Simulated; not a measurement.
# GeH₂Cl₂ (built from SMILES [Cl][Ge][Cl].[H][H]): search for a transition state

Aim: find the saddle point of a insertion of a carbenoid that is to form Ge1–H4, Ge1–H5 and break H4–H5, prove it by its vibrations, and relax downhill on both sides to see what it joins.

Program: an electronic-structure code, Gaussian basis. Level of theory: PBE0-D4, def2-SVP first, then def2-TZVP. These are calculated values, not measurements.

154 further runs of the same task are left out: 2 that didn't finish, 152 set aside as unsound or not needed.

## Step 1: The system as given

The guess: 5 atoms, charge 0, spin multiplicity 1.

Atoms are counted from 1 here; the program's logs count them from 0.

Bond lengths: Ge1–Cl2 2.143 Å, Ge1–Cl3 2.564 Å, Ge1–H5 1.941 Å, Cl3–H4 1.494 Å. Angles: Cl2–Ge1–Cl3 96.6°, Cl2–Ge1–H5 97.5°, Cl3–Ge1–H5 70.7°, Ge1–Cl3–H4 58.7°.

As a file:

```xyz
5
charge 0, multiplicity 1
Ge    0.59340   -0.16090    1.02020
Cl    2.11110   -0.50670   -0.45250
Cl   -1.37100   -1.05440   -0.36450
H    -1.04210    0.40210   -0.33240
H    -0.29140    1.31980    0.12910
```

Distances that are to change: Ge1–H4 2.20 Å, Ge1–H5 1.94 Å, H4–H5 1.27 Å.

## Step 2: Constrained relaxation of the guess

Input file hold/in.yaml:

```yaml
crystal:
  periodic: [false, false, false]
  atoms:
    - {symbol: Ge, position_ang: [0.593400, -0.160900, 1.020200]}
    - {symbol: Cl, position_ang: [2.111100, -0.506700, -0.452500]}
    - {symbol: Cl, position_ang: [-1.371000, -1.054400, -0.364500]}
    - {symbol: H, position_ang: [-1.042100, 0.402100, -0.332400]}
    - {symbol: H, position_ang: [-0.291400, 1.319800, 0.129100]}
basis:
  gaussian: {orbitals: def2-SVP}
hamiltonian: {xc: pbe0, dispersion: d4}
relax: {f_tol: 0.04, max_steps: 150, escape_saddle: false, constraints: [{distance: [0, 3]}, {distance: [0, 4]}, {distance: [3, 4]}]}
```

The run is started by

```sh
dft run in.yaml --threads 2 --pin off --events-out ev --progress --plain --max-ram 4352MiB
```

Further steps of the session: Force constants to start from; Saddle search in the small basis; Saddle search in triple zeta; Checking the order of the point; Relaxing after a step of 0.30 Å one way along the mode; Relaxing after a step of 0.30 Å the other way along the mode.

What does the calculation give? Wanted: imaginary mode; barrier from the start side; barrier from the end side; energy of the step; pairs that change; zero-point energy at the saddle.

As calculated:

| quantity | value |
| --- | --- |
| imaginary mode | 741i cm⁻¹ |
| barrier from the start side | 27.4 kcal/mol |
| barrier from the end side | 3.7 kcal/mol |
| energy of the step | +23.7 kcal/mol |
| pairs that change | Ge1–H5 formed, Cl3–H4 formed, Ge1–Cl3 broken, H4–H5 broken |
| zero-point energy at the saddle | 0.394 eV |

**Reading.** One imaginary mode, 741i cm⁻¹, makes this a first-order saddle. The two relaxations don't end on the planned structures: the search found another step. At PBE0-D4/def2-TZVP the electronic barrier is 27.4 kcal/mol, about 46 kT at 298 K, and the step runs 23.7 kcal/mol uphill. A step off the saddle overshot and began above it in energy, so the link to its end is likely but not proven.

Run times: 160 of the runs behind this (inputs of 2 to 5 atoms) needed 0.1 to 80 s of wall time each (median 2.1 s), on 2 threads of AMD EPYC 7R43. Of these: PBE0-D4/def2-SVP (5 runs, 5 atoms), 1.2 to 39 s each; PBE0-D4/def2-TZVP relaxation (4 runs, 2 to 3 atoms), 0.25 to 8.5 s each; PBE0-D4/def2-TZVP vibrational analysis (7 runs, 2 to 5 atoms), 0.2 to 80 s each; PBE0-D4/def2-TZVP (2 runs, 5 atoms), 59 to 70 s each. Each time covers all that its run computed. The hosts were shared, and the program was a development build.
